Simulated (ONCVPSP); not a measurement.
**An ONCV potential for copper, from input to tests**

Task: generate the file, and judge it by its errors in other configurations, its logarithmic derivatives, its ghosts and its cutoff.

Program: ONCVPSP 4.0.1.1 (patched build). Reference atom: LDA (Perdew-Wang 92), scalar-relativistic, spherical and spin-unpolarised. All values are calculated.

**1. Settings**

The settings as typed:

| Quantity | Value |
| --- | --- |
| element | copper (Cu, Z = 29) |
| type | optimised norm-conserving Vanderbilt (ONCV) |
| frozen core | [Ne] |
| valence charge | 19 |
| reference configuration | 3s2 3p6 3d9 4s2 |
| partial waves | 3s+4s: rc 1.00 bohr, ncon 4, nbas 7, qcut 13.6 1/bohr, 2 projectors; 3p: rc 0.90 bohr, ncon 4, nbas 7, qcut 14.5 1/bohr, 2 projectors, debl 3.9 Ha; 3d: rc 1.20 bohr, ncon 3, nbas 7, qcut 10.9 1/bohr, 3 projectors, debl 2.9 Ha |
| local potential | polynomial inside 0.60 bohr (lpopt 5, dvloc0 1 Ha) |
| core correction | not asked for |

The outer shells as boxes (Hund's rule for the drawing; the calculation is spin-unpolarised):

```
[Ne] core
3s [↑↓]
3p [↑↓][↑↓][↑↓]
3d [↑↓][↑↓][↑↓][↑↓][↑ ]
4s [↑↓]
```

**2. Generating the potential**

Contents of Cu.dat:

```
# ATOM AND REFERENCE CONFIGURATION
# atsym  z   nc   nv     iexc    psfile
  Cu 29.00    3    4  -001012      upf
#
#   n    l    f
    1    0    2.00
    2    0    2.00
    2    1    6.00
    3    0    2.00
    3    1    6.00
    3    2    9.00
    4    0    2.00
#
# PSEUDOPOTENTIAL AND OPTIMIZATION
# lmax
    2
#
#   l,   rc,      ep,       ncon, nbas, qcut
    0    1.00    0.00    4    7   13.60
    1    0.90    0.00    4    7   14.50
    2    1.20    0.00    3    7   10.90
#
# LOCAL POTENTIAL
# lloc, lpopt,  rc(5),   dvloc0
    4    5    0.60    1.00
#
# VANDERBILT-KLEINMAN-BYLANDER PROJECTORs
# l, nproj, debl
    0    2    3.10
    1    2    3.90
    2    3    2.90
#
# MODEL CORE CHARGE
# icmod, fcfact, rcfact
    0    0.00    0.00
#
# LOG DERIVATIVE ANALYSIS
# epsh1, epsh2, depsh
   -6.00    5.00    0.04
#
# OUTPUT GRID
# rlmax, drl
    6.00    0.01
#
# TEST CONFIGURATIONS
# ncnf
    4
# nvcnf
#   n    l    f
    4
    3    0    2.00
    3    1    6.00
    3    2   10.00
    4    0    1.00
#
    4
    3    0    2.00
    3    1    6.00
    3    2   10.00
    4    0    0.00
#
    4
    3    0    2.00
    3    1    6.00
    3    2    9.00
    4    0    0.00
#
    4
    3    0    2.00
    3    1    6.00
    3    2    9.00
    4    0    1.00
#
```

Command:

```console
$ oncvpsp.x < Cu.dat > Cu.out
```

What the program wrote to Cu.out (without the consistency checks and plot data):

```text
ONCVPSP  (Optimized Norm-Conservinng Vanderbilt PSeudopotential)
scalar-relativistic version 4.0.1.1, modified

#   n    l    f        energy (Ha)
    1    0    2.00    -3.2481129E+02
    2    0    2.00    -3.9181294E+01
    2    1    6.00    -3.3888387E+01
    3    0    2.00    -4.3884066E+00
    3    1    6.00    -2.8360573E+00
    3    2    9.00    -3.5991576E-01
    4    0    2.00    -2.2200894E-01

Reference configufation results
  iterations    32
  all-electron total energy (Ha)   -1.65218958D+03

Begin loop to  construct optimized pseudo wave functions
and semi-local pseudopoentials for all angular momenta

Calculating optimized projector #   1

 for l=   0

    Fraction of norm inside rc  0.864974
    Optimizing pswf for qcut=  13.62 a_B^-1,  ecut=  92.69 Ha
    Residual kinetic energy error=  4.83D-07 Ha

    Energy error per electron        Cutoff
         Ha          eV             Ha
         0.01000     0.27211       49.00
         0.00100     0.02721       62.30
         0.00010     0.00272       72.97
         0.00001     0.00027       81.35

Calculating optimized projector #   2

 for l=   0

    Fraction of norm inside rc  0.027684
    Optimizing pswf for qcut=  13.62 a_B^-1,  ecut=  92.69 Ha
    Residual kinetic energy error=  1.17D-07 Ha

    Energy error per electron        Cutoff
         Ha          eV             Ha
         0.01000     0.27211       32.96
         0.00100     0.02721       51.45
         0.00010     0.00272       65.62
         0.00001     0.00027       76.74

   Wellstate for l =  1  n =  5
     eigenvalue =   1.0639
     asymptotic potential =   1.5639
     half-point radius =  4.0436

Calculating optimized projector #   1

 for l=   1

    Fraction of norm inside rc  0.736270
    Optimizing pswf for qcut=  14.51 a_B^-1,  ecut= 105.30 Ha
    Residual kinetic energy error=  1.44D-06 Ha

    Energy error per electron        Cutoff
         Ha          eV             Ha
         0.01000     0.27211       34.25
         0.00100     0.02721       43.91
         0.00010     0.00272       79.26
         0.00001     0.00027       94.21

Calculating optimized projector #   2

 for l=   1

    Fraction of norm inside rc  0.026623
    Optimizing pswf for qcut=  14.51 a_B^-1,  ecut= 105.30 Ha
    Residual kinetic energy error=  4.48D-07 Ha

    Energy error per electron        Cutoff
         Ha          eV             Ha
         0.01000     0.27211       25.40
         0.00100     0.02721       35.35
         0.00010     0.00272       48.29
         0.00001     0.00027       85.53

   Wellstate for l =  2  n =  5
     eigenvalue =   2.5401
     asymptotic potential =   3.0401
     half-point radius =  3.0803

   Wellstate for l =  2  n =  6
     eigenvalue =   5.4401
     asymptotic potential =   5.9401
     half-point radius =  2.8241

Calculating optimized projector #   1

 for l=   2

    Fraction of norm inside rc  0.749014
    Optimizing pswf for qcut=  10.89 a_B^-1,  ecut=  59.30 Ha
    Residual kinetic energy error=  1.94D-04 Ha

    Energy error per electron        Cutoff
         Ha          eV             Ha
         0.01000     0.27211       46.52
         0.00100     0.02721       53.93
         0.00010     0.00272       85.83

Calculating optimized projector #   2

 for l=   2

    Fraction of norm inside rc  0.067989
    Optimizing pswf for qcut=  10.89 a_B^-1,  ecut=  59.30 Ha
    Residual kinetic energy error=  3.60D-04 Ha

    Energy error per electron        Cutoff
         Ha          eV             Ha
         0.01000     0.27211       46.10
         0.00100     0.02721       55.37
         0.00010     0.00272       83.89
         0.00001     0.00027      175.99

Calculating optimized projector #   3

 for l=   2

    Fraction of norm inside rc  0.078796
    Optimizing pswf for qcut=  10.89 a_B^-1,  ecut=  59.30 Ha
    Residual kinetic energy error=  1.58D-03 Ha

    Energy error per electron        Cutoff
         Ha          eV             Ha
         0.01000     0.27211       51.61
         0.00100     0.02721       61.26
         0.00010     0.00272       97.59
         0.00001     0.00027      216.97

Construct Vanderbilt / Kleinmman-Bylander projectors

B matrix Hermiticity error, ll=   0
   1   2    5.0561E-04

  Orthonormal projector coefficients  3.2961E+01  4.1612E+00

B matrix Hermiticity error, ll=   1
   1   2   -4.5190E-04

  Orthonormal projector coefficients  1.6261E+01  2.4577E+00

B matrix Hermiticity error, ll=   2
   1   2   -3.2271E-04
   1   3    4.8526E-04
   2   3    1.5054E-04

  Orthonormal projector coefficients  4.1674E+01 -6.9657E+00 -5.4464E+00

Pseudoatom total energy -192.319146

Diagnostic tests using Vanderbilt-Kleinman-Bylander pseudopotentials
  1 or more projectors used as specified by nproj input data

   l    rcore       rmatch      e in        delta e   norm test  slope test

   0   1.0029254   1.0333764  -4.3884066  -0.0000082   1.0002312   1.0002396
   0   1.0029254   1.0333764  -0.2220089   0.0000112   1.0000980   1.0000834

   1   0.9005441   0.9278866  -2.8360573  -0.0000382   1.0002127   1.0002636
   1   0.9005441   0.9278866   1.0639427   0.0000569   1.0005381   1.0005381

   2   1.2000741   1.2365110  -0.3599158  -0.0001685   1.0000709   0.9998895
   2   1.2000741   1.2365110   2.5400842  -0.0001171   1.0004305   1.0004305
   2   1.2000741   1.2365110   5.4400842  -0.0002408   1.0003580   1.0003580

 Testing for bound ghosts
   n   l    E NL Schr. Eq   E Basis Diag.   E Cutoff

   1   0       -4.388415       -4.388374    188.05
   2   0       -0.221998        0.173918    188.05

   2   1       -2.836095       -2.834982    274.29

   3   2       -0.360084       -0.354434    239.26

 Testing for highly-localized positive-energy ghosts
       l    <radius>/rc     E Basis Diag.   E Cutoff

       0        0.759049       23.528745    188.05  WARNING - GHOST(+)

       2        0.953671      168.238996    239.26  WARNING - GHOST(+)

Test configuration 0

   n   l     f        eae           eps        diff
   1   0  2.0000 -324.81129017
   2   0  2.0000  -39.18129372
   2   1  6.0000  -33.88838731
   3   0  2.0000   -4.38840659   -4.38841478   -8.19D-06
   3   1  6.0000   -2.83605726   -2.83609543   -3.82D-05
   3   2  9.0000   -0.35991576   -0.36008426   -1.68D-04
   4   0  2.0000   -0.22200894   -0.22199776    1.12D-05

    Total energies and differences
      AE_ref= -1.65218958D+03  AE_tst= -1.65218958D+03  dif=  0.00D+00
      PS_ref= -1.92319146D+02  PS_tst= -1.92319146D+02  dif=  2.84D-14
      PSP excitation error= -2.84D-14

Test configuration 1

   n   l     f        eae           eps        diff
   1   0  2.0000 -324.61996195
   2   0  2.0000  -38.96871653
   2   1  6.0000  -33.67802090
   3   0  2.0000   -4.19494765   -4.19386281    1.08D-03
   3   1  6.0000   -2.64713068   -2.64587428    1.26D-03
   3   2 10.0000   -0.19566612   -0.19618619   -5.20D-04
   4   0  1.0000   -0.17853985   -0.17809360    4.46D-04

    Total energies and differences
      AE_ref= -1.65218958D+03  AE_tst= -1.65226354D+03  dif= -7.40D-02
      PS_ref= -1.92319146D+02  PS_tst= -1.92393783D+02  dif= -7.46D-02
      PSP excitation error=  6.83D-04

Test configuration 2

   n   l     f        eae           eps        diff
   1   0  2.0000 -324.93950587
   2   0  2.0000  -39.27851046
   2   1  6.0000  -33.98869132
   3   0  2.0000   -4.51415194   -4.51242718    1.72D-03
   3   1  6.0000   -2.96742625   -2.96546625    1.96D-03
   3   2 10.0000   -0.51474213   -0.51542275   -6.81D-04

    Total energies and differences
      AE_ref= -1.65218958D+03  AE_tst= -1.65195377D+03  dif=  2.36D-01
      PS_ref= -1.92319146D+02  PS_tst= -1.92084733D+02  dif=  2.34D-01
      PSP excitation error=  1.40D-03

Test configuration 3

   n   l     f        eae           eps        diff
   1   0  2.0000 -325.56606652
   2   0  2.0000  -39.91728589
   2   1  6.0000  -34.62600406
   3   0  2.0000   -5.13741963   -5.13728660    1.33D-04
   3   1  6.0000   -3.58579148   -3.58554288    2.49D-04
   3   2  9.0000   -1.10195248   -1.10316426   -1.21D-03

    Total energies and differences
      AE_ref= -1.65218958D+03  AE_tst= -1.65115671D+03  dif=  1.03D+00
      PS_ref= -1.92319146D+02  PS_tst= -1.91286515D+02  dif=  1.03D+00
      PSP excitation error=  2.45D-04

Test configuration 4

   n   l     f        eae           eps        diff
   1   0  2.0000 -325.16106617
   2   0  2.0000  -39.52375954
   2   1  6.0000  -34.23148671
   3   0  2.0000   -4.73655869   -4.73645777    1.01D-04
   3   1  6.0000   -3.18461242   -3.18448854    1.24D-04
   3   2  9.0000   -0.70584087   -0.70641325   -5.72D-04
   4   0  1.0000   -0.51184258   -0.51169830    1.44D-04

    Total energies and differences
      AE_ref= -1.65218958D+03  AE_tst= -1.65182606D+03  dif=  3.64D-01
      PS_ref= -1.92319146D+02  PS_tst= -1.91955651D+02  dif=  3.63D-01
      PSP excitation error=  3.10D-05
```

It took 5.6 s on 1 thread of Neoverse-N1, shared host.

Partial waves on a coarse radial grid (AE all-electron, PS pseudo):

| r (bohr) | 3s AE | 3s PS | 3d AE | 3d PS |
| --- | --- | --- | --- | --- |
| 0.060 | 0.1043 | 0.0919 | 0.0329 | 0.0036 |
| 0.120 | -0.5712 | 0.1980 | 0.1591 | 0.0277 |
| 0.180 | -0.6848 | 0.3281 | 0.3398 | 0.0879 |
| 0.240 | -0.3744 | 0.4837 | 0.5272 | 0.1913 |
| 0.300 | 0.0935 | 0.6582 | 0.6917 | 0.3355 |
| 0.360 | 0.5448 | 0.8373 | 0.8211 | 0.5078 |
| 0.420 | 0.9005 | 1.0034 | 0.9130 | 0.6896 |
| 0.480 | 1.1405 | 1.1394 | 0.9708 | 0.8594 |
| 0.540 | 1.2744 | 1.2327 | 1.0003 | 0.9983 |
| 0.600 | 1.3231 | 1.2777 | 1.0077 | 1.0937 |
| 0.660 | 1.3083 | 1.2750 | 0.9983 | 1.1399 |
| 0.720 | 1.2512 | 1.2321 | 0.9772 | 1.1403 |
| 0.780 | 1.1676 | 1.1590 | 0.9481 | 1.1034 |
| 0.840 | 1.0697 | 1.0669 | 0.9137 | 1.0417 |
| 0.900 | 0.9663 | 0.9657 | 0.8761 | 0.9679 |
| 0.960 | 0.8633 | 0.8631 | 0.8370 | 0.8929 |
| 1.020 | 0.7644 | 0.7642 | 0.7974 | 0.8245 |
| 1.080 | 0.6720 | 0.6719 | 0.7579 | 0.7670 |
| 1.140 | 0.5873 | 0.5871 | 0.7193 | 0.7206 |
| 1.200 | 0.5107 | 0.5106 | 0.6818 | 0.6818 |
| 1.260 | 0.4423 | 0.4422 | 0.6457 | 0.6457 |
| 1.320 | 0.3818 | 0.3817 | 0.6111 | 0.6110 |
| 1.380 | 0.3285 | 0.3284 | 0.5780 | 0.5780 |
| 1.440 | 0.2819 | 0.2819 | 0.5466 | 0.5465 |
| 1.500 | 0.2414 | 0.2414 | 0.5167 | 0.5166 |
| 1.560 | 0.2064 | 0.2063 | 0.4884 | 0.4883 |

**3. Transferability, from the output's test configurations**

Energies count from the reference configuration 3s2 3p6 3d9 4s2; the error is all-electron less pseudo.

| valence configuration | charge | ΔE all-electron (eV) | error AE − PS (meV) |
| --- | --- | --- | --- |
| 3s2 3p6 3d10 4s1 | 0 | -2.012 | +19 |
| 3s2 3p6 3d10 4s0 | +1 | 6.417 | +38 |
| 3s2 3p6 3d9 4s0 | +2 | 28.106 | +6.7 |
| 3s2 3p6 3d9 4s1 | +1 | 9.892 | +0.8 |

**4. Scattering by logarithmic derivatives**

Taken from the files of the generation run. The phase is arctan(r·R′/R) of the radial function R, unwrapped, with energies in Ha. A pole is an energy at which the radial function vanishes at the test radius. The pseudo phase is shifted by a multiple of π to meet the all-electron one at the reference energy. Levels narrower than the energy grid can be missing from the poles. The last column is the largest difference on the grid between −0.5 and +0.5 Ha.

```tsv
channel	radius (bohr)	reference (Ha)	poles AE	poles PS	window around the reference with phases within 0.05 rad (Ha)	largest difference near zero (rad)
s	1.01	-0.22	-2.38	-2.38	the whole range	0.000
p	0.91	-2.84	0.73	0.73	the whole range	0.000
d	1.21	-0.36	0.69	0.69	the whole range	0.000
```

Phases (rad) along the scan:

| E (Ha) | d AE | d PS | p AE | p PS |
| --- | --- | --- | --- | --- |
| -5.96 | 1.255 | 1.255 | 0.369 | 0.368 |
| -5.40 | 1.232 | 1.232 | 0.062 | 0.062 |
| -4.84 | 1.204 | 1.204 | -0.299 | -0.299 |
| -4.28 | 1.168 | 1.168 | -0.638 | -0.638 |
| -3.72 | 1.119 | 1.119 | -0.899 | -0.899 |
| -3.16 | 1.049 | 1.049 | -1.085 | -1.085 |
| -2.60 | 0.939 | 0.939 | -1.218 | -1.218 |
| -2.04 | 0.741 | 0.741 | -1.315 | -1.315 |
| -1.48 | 0.314 | 0.313 | -1.389 | -1.389 |
| -0.92 | -0.495 | -0.495 | -1.447 | -1.447 |
| -0.36 | -1.126 | -1.126 | -1.496 | -1.496 |
| 0.20 | -1.422 | -1.422 | -1.537 | -1.537 |
| 0.76 | -1.587 | -1.587 | -1.573 | -1.573 |
| 1.32 | -1.705 | -1.705 | -1.605 | -1.605 |
| 1.88 | -1.811 | -1.811 | -1.635 | -1.635 |
| 2.44 | -1.927 | -1.927 | -1.664 | -1.664 |
| 3.00 | -2.078 | -2.078 | -1.693 | -1.693 |
| 3.56 | -2.307 | -2.307 | -1.721 | -1.721 |
| 4.12 | -2.688 | -2.688 | -1.751 | -1.751 |
| 4.68 | -3.243 | -3.244 | -1.782 | -1.782 |

**5. Convergence and ghost test**

Read off the output, the cutoffs (Ha) at which the residual kinetic energy of the hardest occupied pseudo-wave falls to 1 and 0.1 mHa per electron: 62 Ha and 86 Ha.

The program's own ghost test: no bound ghost flagged; GHOST(+) flagged for s at 640.2 eV, d at 4578.0 eV.

Cutoff (Ha) at which the first wave of each channel reaches a given error (Ha per electron):

```csv
error,s,p,d
1.0e-02,49.0,34.2,46.5
3.2e-03,56.0,38.5,50.7
1.0e-03,62.3,43.9,53.9
3.2e-04,67.9,68.6,57.8
1.0e-04,73.0,79.3,85.8
3.2e-05,77.5,87.6,147.0
```

**6. What came out**

| quantity | value |
| --- | --- |
| cutoffs for 1 and 0.1 mHa per electron, occupied waves | 62 Ha and 86 Ha |
| bound ghosts | none found |
| GHOST(+) flags | s at 640 eV, d at 4578 eV |
| largest test error (AE − PS) | +38 meV, for 3s2 3p6 3d10 4s0 |
| largest phase difference near zero energy, channels read | 0.000 rad |

**Reading.** By total energies transferability is fair: the largest error is 38 meV on 6.4 eV, for 3s2 3p6 3d10 4s0. By its cutoff, 62 Ha for the looser tolerance, it is hard. At the looser tolerance the 3s wave is the slowest; 3d needs 54 Ha. No bound ghost shows below the valence levels. Near zero energy the phases of the channels with partial waves agree within 0.001 rad. The program also flags highly localised states, GHOST(+) (s, d). These are tests on the free atom; a crystal test is still owed.
